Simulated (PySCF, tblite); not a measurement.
# SiNH5: metal-cation adducts, part 3 of 3

tblite 0.8.0 and PySCF 2.14.0. Atoms count from 0.

## Step 16: Single point (GaH5NSi+): wB97X-D3(BJ)/def2-TZVP

Geometry: PBE0-D3(BJ)/def2-SVP.

The job: settings as JSON, then the geometry in Å.

```
{"job": {"kind": "sp", "xc": "wB97X", "basis": "def2-TZVP", "d3": "d3bj", "grid": 2}, "charge": 1, "multiplicity": 1}
N      1.077082    -0.024929    -0.278435
Si    -0.734788     0.086590     0.025266
H      1.588515     0.530814     0.418051
H      1.402803    -0.988673    -0.135828
H     -1.015877    -0.302386     1.427911
H     -1.060323     1.506600    -0.265326
H     -1.324627    -0.838683    -0.975017
Ga     1.771334     0.645063    -2.310218
```

The log of the run:

```text
coarse grid: 31312 points
cycle   1  E = -2271.8893592337  dE = -4.928e-01  |g| = 6.296e-01  |ddm| = 1.876e+00
cycle   2  E = -2271.9072337620  dE = -1.787e-02  |g| = 6.693e-01  |ddm| = 7.083e-01
cycle   3  E = -2271.9408736466  dE = -3.364e-02  |g| = 3.194e-02  |ddm| = 2.683e-01
cycle   4  E = -2271.9412905378  dE = -4.169e-04  |g| = 1.174e-02  |ddm| = 5.744e-02
cycle   5  E = -2271.9413306720  dE = -4.013e-05  |g| = 3.398e-03  |ddm| = 1.426e-02
cycle   6  E = -2271.9413347446  dE = -4.073e-06  |g| = 1.073e-03  |ddm| = 4.862e-03
final grid: 63072 points
cycle   7  E = -2271.9413279371  dE = -2.743e-07  |g| = 9.635e-04  |ddm| = 1.625e-03
cycle   8  E = -2271.9413279650  dE = -2.793e-08  |g| = 9.990e-04  |ddm| = 1.051e-03
cycle   9  E = -2271.9413281452  dE = -1.802e-07  |g| = 5.707e-05  |ddm| = 4.640e-04
cycle  10  E = -2271.9413281495  dE = -4.328e-09  |g| = 5.759e-06  |ddm| = 2.389e-04
converged SCF energy = -2271.9413281495
```

Wall time 9.5 s (1 thread of Arm Neoverse N1, shared host).

## Step 17: Optimising the geometry with GFN2-xTB

This step treats H₅NNaSi+, `N[SiH3].[Na+]`.

The job: settings as JSON, then the geometry in Å.

```
{"job": {"kind": "relax", "xc": "GFN2-xTB", "basis": "xTB"}, "charge": 1, "multiplicity": 1}
N      1.080000    -0.092600    -0.185700
Si    -0.663000     0.097800    -0.041100
H      1.689000     0.562000     0.301000
H      1.464500    -1.002100    -0.179500
H     -1.238800    -0.230400     1.342800
H     -1.011700     1.507800    -0.332100
H     -1.304000    -0.821400    -1.012300
Na     1.828200     0.746500    -2.399500
```

The log of the run:

```text
step      E/eV     max force
  0    -191.94958    1.732
  1    -192.03572    1.015
  2    -192.09421    0.778
  3    -192.11760    0.619
  4    -192.18142    0.500
  5    -192.19207    0.305
  6    -192.20387    0.335
  7    -192.21030    0.325
  8    -192.22035    0.398
  9    -192.22487    0.271
 10    -192.22698    0.107
 11    -192.22790    0.095
 12    -192.22851    0.064
 13    -192.22895    0.066
 14    -192.22924    0.051
 15    -192.22948    0.060
 16    -192.22975    0.050
 17    -192.23003    0.064
 18    -192.23029    0.062
 19    -192.23054    0.044
 20    -192.23075    0.050
 21    -192.23088    0.039
 22    -192.23094    0.022
 23    -192.23097    0.025
 24    -192.23101    0.030
 25    -192.23109    0.040
 26    -192.23117    0.040
 27    -192.23122    0.021
 28    -192.23124    0.017
 29    -192.23125    0.017
 30    -192.23129    0.025
 31    -192.23135    0.043
 32    -192.23146    0.057
 33    -192.23159    0.047
 34    -192.23165    0.019
 35    -192.23167    0.009
```

Hardware: 1 thread of Arm Neoverse N1, shared host.

Step by step: (not every step is listed)

| step | energy from step 0 (eV) | largest force (eV/Å) |
| --- | --- | --- |
| 0 | 0.0000 | 1.7324 |
| 1 | -0.0861 | 1.0148 |
| 2 | -0.1446 | 0.7783 |
| 3 | -0.1680 | 0.6189 |
| 4 | -0.2318 | 0.4998 |
| 5 | -0.2425 | 0.3054 |
| 6 | -0.2543 | 0.3350 |
| 7 | -0.2607 | 0.3249 |
| 8 | -0.2708 | 0.3981 |
| 10 | -0.2774 | 0.1074 |
| 12 | -0.2789 | 0.0643 |
| 14 | -0.2797 | 0.0506 |
| 16 | -0.2802 | 0.0505 |
| 18 | -0.2807 | 0.0624 |
| 20 | -0.2812 | 0.0501 |
| 22 | -0.2814 | 0.0218 |
| 24 | -0.2814 | 0.0302 |
| 26 | -0.2816 | 0.0396 |
| 28 | -0.2817 | 0.0166 |
| 30 | -0.2817 | 0.0245 |
| 31 | -0.2818 | 0.0430 |
| 32 | -0.2819 | 0.0570 |
| 33 | -0.2820 | 0.0472 |
| 34 | -0.2821 | 0.0188 |
| 35 | -0.2821 | 0.0088 |

Close pairs (by a distance rule), those that changed most:

| bond | before (Å) | after (Å) | change (Å) |
| --- | --- | --- | --- |
| Si1–H4 | 1.534 | 1.458 | -0.076 |
| N0–Si1 | 1.759 | 1.788 | +0.029 |
| N0–H3 | 0.987 | 1.016 | +0.028 |
| Si1–H6 | 1.483 | 1.466 | -0.017 |
| Si1–H5 | 1.481 | 1.468 | -0.013 |
| N0–Na7 | 2.483 | 2.476 | -0.007 |
| N0–H2 | 1.018 | 1.016 | -0.002 |

The next job starts from the end point, and lists it.

## Step 18: Infrared spectrum with GFN2-xTB

The job: settings as JSON, then the geometry in Å.

```
{"job": {"kind": "ir", "xc": "GFN2-xTB", "basis": "xTB"}, "charge": 1, "multiplicity": 1}
N      1.045349    -0.015744    -0.289635
Si    -0.717337     0.098780    -0.009814
H      1.533582     0.527736     0.416390
H      1.345208    -0.974090    -0.135523
H     -1.094795    -0.269856     1.349551
H     -0.939330     1.518821    -0.309660
H     -1.208636    -0.836862    -1.025774
Na     1.880182     0.718714    -2.501922
```

The log of the run:

```text
mode    cm-1     km/mol
  1      71.1     20.09
  2      94.2      4.00
  3     121.1      6.79
  4     372.6     40.21
  5     516.1     47.82
  6     577.1    108.54
  7     716.8    212.51
  8     725.7    198.27
  9     768.7    142.31
 10     781.8    258.16
 11     909.6     80.44
 12     910.1    213.39
 13    1514.8     65.24
 14    2196.8    230.59
 15    2220.5    286.94
 16    2304.0    216.75
 17    3378.0      0.16
 18    3389.0      2.21
ZPE 129.004  H(298)-E 147.964  G(298)-E 52.040 kJ/mol  S 321.73 J/(mol K)
```

Which atoms move in the most intense modes:

| cm⁻¹ | km/mol | atoms |
| --- | --- | --- |
| 717 | 212.5 | H6 47 %, H5 46 % |
| 726 | 198.3 | N0 58 %, Si1 33 % |
| 769 | 142.3 | H4 60 %, H6 20 %, H5 16 % |
| 782 | 258.2 | H5 36 %, H6 32 %, H4 26 % |
| 910 | 213.4 | H3 60 %, H2 23 %, N0 14 % |
| 2197 | 230.6 | H5 96 % |
| 2220 | 286.9 | H6 95 % |
| 2304 | 216.8 | H4 97 % |

## Step 19: Geometry optimisation at PBE0-D3(BJ)/def2-SVP

This step treats H5NNaSi+, `N[SiH3].[Na+]`.

Settings changed since step 18:

```diff
@@ -1,2 +1,2 @@
-{"job": {"kind": "ir", "xc": "GFN2-xTB", "basis": "xTB"}, "charge": 1, "multiplicity": 1}
+{"job": {"xc": "PBE0", "basis": "def2-SVP", "d3": "d3bj", "grid": 1, "kind": "geom"}, "charge": 1, "multiplicity": 1}
 N      1.045349    -0.015744    -0.289635
```

The log of the run:

```text
step   0  E = -508.90286016  max force = 0.009721
step   1  E = -508.90621391  max force = 0.004331
step   2  E = -508.90650998  max force = 0.002237
step   3  E = -508.90659400  max force = 0.001232
step   4  E = -508.90660334  max force = 0.000508
step   5  E = -508.90660460  max force = 0.000105
optimisation converged
```

It took 15 s on 1 thread of Arm Neoverse N1, shared host.

The steps of the relaxation:

| step | energy from step 0 (eV) | largest force component (eV/Å) |
| --- | --- | --- |
| 0 | 0.0000 | 0.4999 |
| 1 | -0.0913 | 0.2227 |
| 2 | -0.0993 | 0.1150 |
| 3 | -0.1016 | 0.0634 |
| 4 | -0.1019 | 0.0261 |
| 5 | -0.1019 | 0.0054 |

Close pairs (by a distance rule), those that changed most:

| bond | before (Å) | after (Å) | change (Å) |
| --- | --- | --- | --- |
| N0–Na7 | 2.476 | 2.337 | -0.139 |
| Si1–H4 | 1.458 | 1.486 | +0.028 |
| Si1–H6 | 1.466 | 1.489 | +0.023 |
| Si1–H5 | 1.468 | 1.490 | +0.021 |
| N0–Si1 | 1.788 | 1.807 | +0.019 |
| N0–H2 | 1.016 | 1.025 | +0.009 |
| N0–H3 | 1.016 | 1.024 | +0.009 |

The next job starts from the end point, and lists it.

| at the end point | value |
| --- | --- |
| rotational constants (GHz, main isotopes) | 20.269, 2.989, 2.727 |

## Step 20: Harmonic vibrations (H5NNaSi+): PBE0-D3(BJ)/def2-SVP

The job: settings as JSON, then the geometry in Å.

```
{"job": {"xc": "PBE0", "basis": "def2-SVP", "d3": "d3bj", "grid": 2, "kind": "hessian"}, "charge": 1, "multiplicity": 1}
N      1.101547    -0.016711    -0.298278
Si    -0.681860     0.103775    -0.033013
H      1.598521     0.532186     0.409871
H      1.413672    -0.979043    -0.136866
H     -1.070084    -0.277469     1.349625
H     -1.020332     1.524126    -0.327587
H     -1.284063    -0.802714    -1.048960
Na     1.786951     0.683320    -2.419714
```

The log of the run:

```text
coarse grid: 7416 points
cycle   1  E = -508.8343943579  dE =  4.246e-02  |g| = 3.239e-01  |ddm| = 2.331e+00
cycle   2  E = -508.8183915752  dE =  1.600e-02  |g| = 4.197e-01  |ddm| = 5.880e-01
cycle   3  E = -508.8573401809  dE = -3.895e-02  |g| = 3.756e-02  |ddm| = 3.543e-01
cycle   4  E = -508.8577221222  dE = -3.819e-04  |g| = 4.557e-03  |ddm| = 4.440e-02
cycle   5  E = -508.8577280960  dE = -5.974e-06  |g| = 1.243e-03  |ddm| = 7.765e-03
final grid: 61096 points
cycle   6  E = -508.9065814379  dE = -1.015e-05  |g| = 4.402e-03  |ddm| = 1.045e-02
cycle   7  E = -508.9065773485  dE =  4.089e-06  |g| = 6.176e-03  |ddm| = 8.512e-03
cycle   8  E = -508.9065857667  dE = -8.418e-06  |g| = 2.897e-04  |ddm| = 4.925e-03
cycle   9  E = -508.9065857902  dE = -2.359e-08  |g| = 4.694e-05  |ddm| = 3.868e-04
cycle  10  E = -508.9065857909  dE = -6.640e-10  |g| = 8.673e-06  |ddm| = 7.650e-05
cycle  11  E = -508.9065857909  dE = -2.422e-11  |g| = 9.868e-07  |ddm| = 1.224e-05
converged SCF energy = -508.9065857909

mode    cm-1
  1      87.1
  2     100.8
  3     299.2
  4     442.8
  5     662.1
  6     679.8
  7     735.3
  8     930.0
  9     939.0
 10     940.6
 11     951.8
 12    1000.9
 13    1576.0
 14    2259.0
 15    2271.0
 16    2287.3
 17    3497.9
 18    3566.5
ZPE 138.928  H(298)-E 156.089  G(298)-E 63.846 kJ/mol  S 309.38 J/(mol K)
```

It took 71 s on 1 thread of Arm Neoverse N1, shared host; peak memory 1.1 GiB.

Zero-point energy 138.93 kJ/mol (xTB gave 129.00).

## Step 21: Single point (H₅NNaSi+): wB97X-D3(BJ)/def2-TZVP

Geometry: PBE0-D3(BJ)/def2-SVP.

Settings changed since step 20:

```diff
@@ -1,2 +1,2 @@
-{"job": {"xc": "PBE0", "basis": "def2-SVP", "d3": "d3bj", "grid": 2, "kind": "hessian"}, "charge": 1, "multiplicity": 1}
+{"job": {"kind": "sp", "xc": "wB97X", "basis": "def2-TZVP", "d3": "d3bj", "grid": 2}, "charge": 1, "multiplicity": 1}
 N      1.101547    -0.016711    -0.298278
```

The log of the run:

```text
coarse grid: 7416 points
cycle   1  E = -509.4604772460  dE = -2.156e-03  |g| = 3.219e-01  |ddm| = 1.878e+00
cycle   2  E = -509.4782669968  dE = -1.779e-02  |g| = 2.292e-01  |ddm| = 3.240e-01
cycle   3  E = -509.4876910577  dE = -9.424e-03  |g| = 4.716e-02  |ddm| = 1.238e-01
cycle   4  E = -509.4882393800  dE = -5.483e-04  |g| = 1.210e-02  |ddm| = 3.989e-02
cycle   5  E = -509.4882761728  dE = -3.679e-05  |g| = 1.850e-03  |ddm| = 1.009e-02
cycle   6  E = -509.4882776215  dE = -1.449e-06  |g| = 4.329e-04  |ddm| = 2.571e-03
final grid: 61096 points
cycle   7  E = -509.4886741438  dE = -2.036e-05  |g| = 2.516e-03  |ddm| = 1.216e-02
cycle   8  E = -509.4886747861  dE = -6.423e-07  |g| = 1.778e-03  |ddm| = 2.242e-03
cycle   9  E = -509.4886752977  dE = -5.116e-07  |g| = 3.111e-04  |ddm| = 8.824e-04
cycle  10  E = -509.4886753232  dE = -2.546e-08  |g| = 1.243e-04  |ddm| = 2.536e-04
cycle  11  E = -509.4886753275  dE = -4.244e-09  |g| = 1.726e-05  |ddm| = 1.026e-04
converged SCF energy = -509.4886753275
```

Wall time 5.7 s (1 thread of Arm Neoverse N1, shared host).

## Step 22: Metal-cation adducts: wB97X-D3(BJ)/def2-TZVP

This step combines the energies above: geometries from PBE0-D3(BJ)/def2-SVP, zero-point and thermal terms from PBE0-D3(BJ)/def2-SVP.

The job: settings as JSON, then the geometry in Å.

```
{"job": {"kind": "mc", "partners": ["Al+", "Ga+", "Na+"], "geom": {"xc": "PBE0", "basis": "def2-SVP", "d3": "d3bj", "grid": 1}, "hess": 1, "level": {"xc": "wB97X", "basis": "def2-TZVP", "d3": "d3bj"}}, "charge": 0, "multiplicity": 1}
N      1.063720    -0.086463    -0.180419
Si    -0.652286     0.089145    -0.018036
H      1.671581     0.569589     0.297795
H      1.466981    -1.016744    -0.158878
H     -1.235563    -0.226601     1.331442
H     -1.000661     1.509529    -0.323305
H     -1.304455    -0.827277    -1.001340
```

Output (the driver's rows laid out field by field):

```text
metal-cation adducts, wB97X-D3(BJ)/def2-TZVP // PBE0-D3(BJ)/def2-SVP

row 1
  formula                 AlH5NSi
  charge                  1
  multiplicity            1
  smiles                  N[SiH3].[Al+]
  kept                    yes
  pieces                  1
  point_group             Cs
  partner                 Al+
  start_atom              0
  bound_to                0 N 2.126
  nearest                 0 N 2.126
  parent_bonds_kept       yes
  electronic              166.92
  enthalpy                163.07
  free_energy             131.88
  partner_charge          0.694

row 2
  formula                 GaH5NSi
  charge                  1
  multiplicity            1
  smiles                  N[SiH3].[Ga+]
  kept                    yes
  pieces                  2
  point_group             C1
  partner                 Ga+
  start_atom              0
  nearest                 0 N 2.249
  parent_bonds_kept       yes
  electronic              146.9
  enthalpy                143.05
  free_energy             112.04
  partner_charge          0.695

row 3
  formula                 H5NNaSi
  charge                  1
  multiplicity            1
  smiles                  N[SiH3].[Na+]
  kept                    yes
  pieces                  1
  point_group             C1
  partner                 Na+
  start_atom              0
  bound_to                0 N 2.337
  nearest                 0 N 2.337
  parent_bonds_kept       yes
  electronic              115.51
  enthalpy                111.32
  free_energy             80.99
  partner_charge          0.917
```

Run time: 6.8 min. Hardware: 1 thread of Arm Neoverse N1, shared host.

Some single points behind these values are not shown above.

Energy given off on binding (kJ/mol, gas phase, 298 K for the thermal columns):

| partner | nearest atom | electronic | enthalpy | free energy |
| --- | --- | --- | --- | --- |
| Al+ | N0, 2.13 Å | 166.9 | 163.1 | 131.9 |
| Ga+ | N0, 2.25 Å | 146.9 | 143.1 | 112.0 |
| Na+ | N0, 2.34 Å | 115.5 | 111.3 | 81.0 |

## Step 23: Outcome

The summary covers parts 1 to 3.

```
                                            quantity                    value
           strongest single infrared mode (GFN2-xTB)    2282 cm⁻¹, 446 km/mol
                        zero-point energy (GFN2-xTB)            30.4 kcal/mol
                                         point group                       Cs
                rotational constants (main isotopes)  67.79, 12.55, 12.13 GHz
binding enthalpy (−ΔH), Al+ (wB97X-D3(BJ)/def2-TZVP)             163.1 kJ/mol
binding enthalpy (−ΔH), Ga+ (wB97X-D3(BJ)/def2-TZVP)             143.1 kJ/mol
binding enthalpy (−ΔH), Na+ (wB97X-D3(BJ)/def2-TZVP)             111.3 kJ/mol
```

What this shows: All 15 modes are real, so the xTB geometry is a minimum. GFN2-xTB is a fitted tight-binding method: band positions and strengths are rough. Its intensities can rank the bands wrongly. Over 3 steps the energy fell by 0.057 eV; of the close pairs, Si1–H6 changed most, 1.461 to 1.494 Å (PBE0/def2-SVP). Steps that list no spin-orbit terms leave them out, which matters at and beside the heavy atoms. At wB97X-D3(BJ)/def2-TZVP the binding enthalpy (−ΔH) runs from 111.3 kJ/mol (Na+) to 163.1 kJ/mol (Al+).
